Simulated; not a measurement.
**LuP (rocksalt type): how the settings move a single-point run**

Aim: see which settings change the result for LuP (rocksalt type), by how much, and at what cost.

Program: an electronic-structure code. Level of theory: reference: DFT, PBE, all-electron PAW with datasets made for the crystal, scalar-relativistic. These are calculated values, not measurements.

### 1 The structure to begin with

The structure is cubic, space group Fm-3m (No. 225). Conventional cell: a = 5.431 Å, b = 5.431 Å, c = 5.431 Å, α = 90.00°, β = 90.00°, γ = 90.00°. Around Lu (site symmetry m-3m) lie 6 P at 2.72 Å. P (site symmetry m-3m) has 6 Lu at 2.72 Å in its first shell of neighbours.

As a file:

```
CELL_PARAMETERS angstrom
0.00000 2.71573 2.71573
2.71573 0.00000 2.71573
2.71573 2.71573 0.00000
ATOMIC_POSITIONS crystal
Lu 0.00000 0.00000 0.00000
P 0.50000 0.50000 0.50000
```

### 2 Reference

File input.yaml:

```yaml
crystal:
  lattice:
    - [0.0, 2.7157284264, 2.7157284264]
    - [2.7157284264, 0.0, 2.7157284264]
    - [2.7157284264, 2.7157284264, 0.0]
  atoms:
    - { symbol: Lu, position: [0.0, 0.0, 0.0] }
    - { symbol: P, position: [0.5, 0.5, 0.5] }
kpoints:
  mp_grid: { grid: [14, 14, 14] }
scf:
  occupations: { method: fermi_dirac, width: 0.1 }
hamiltonian:
  xc: pbe
  pseudopotentials: { kind: all_electron, datasets: crystal }
output:
  forces: true
  stress: true
  eigenvalues: true
```

Command:

```sh
dft run input.yaml --threads 1 --pin off --max-ram 2048MiB --backend cpu --events-out ev --progress --plain --runs-dir out
```

### 3 Changing settings: occupations.method methfessel_paxton, occupations.width 0.005

input.yaml, as its differences from that of step 2:

```diff
@@ -11,3 +11,3 @@
 scf:
-  occupations: { method: fermi_dirac, width: 0.1 }
+  occupations: { method: methfessel_paxton, width: 0.005 }
 hamiltonian:
```

Before running it: what results should come out? Wanted: for each run, ending; energy change; pressure; gap; force.

As calculated:

| run | ending | energy change | pressure (GPa) | gap (eV) | force (eV/Å) | cycles | time |
| --- | --- | --- | --- | --- | --- | --- | --- |
| reference | converged | 0 | 5.0 | 0.00 | 0.00 | 10 | 6.5 s |
| 1: occupations.method methfessel_paxton, occupations.width 0.005 | converged | +0.1 meV/atom (σ→0) | 5.0 | 0.00 | 0.00 | 9 | 6.3 s |

Residual by cycle in the longest SCF loop of each run; runs are numbered as in the table. The quantity is the density residual dr2, in eV.

| cycle | reference | run 1 |
| --- | --- | --- |
| 1 | 1.61 | 1.62 |
| 2 | 0.528 | 0.145 |
| 3 | 0.0564 | 0.02 |
| 4 | 0.00959 | 0.00927 |
| 5 | 6.1e-4 | 6.3e-4 |
| 6 | 1.3e-4 | 1.6e-5 |
| 7 | 1.1e-5 | 1.2e-5 |
| 8 | 2.6e-6 | 1.4e-7 |
| 9 | 8.2e-8 | 8.9e-10 |
| 10 | 1.8e-8 | - |

Changing the smearing hardly moves the energy: +0.1 meV/atom. Cost: 9 SCF cycles against 10.

Timing: of two timed runs behind this (inputs of 2 atoms), the shorter took 6.3 s of wall time and the longer 6.5 s, on one thread of AMD EPYC 9R45 (Zen 5). The hosts were shared with other jobs. The program was a development build.
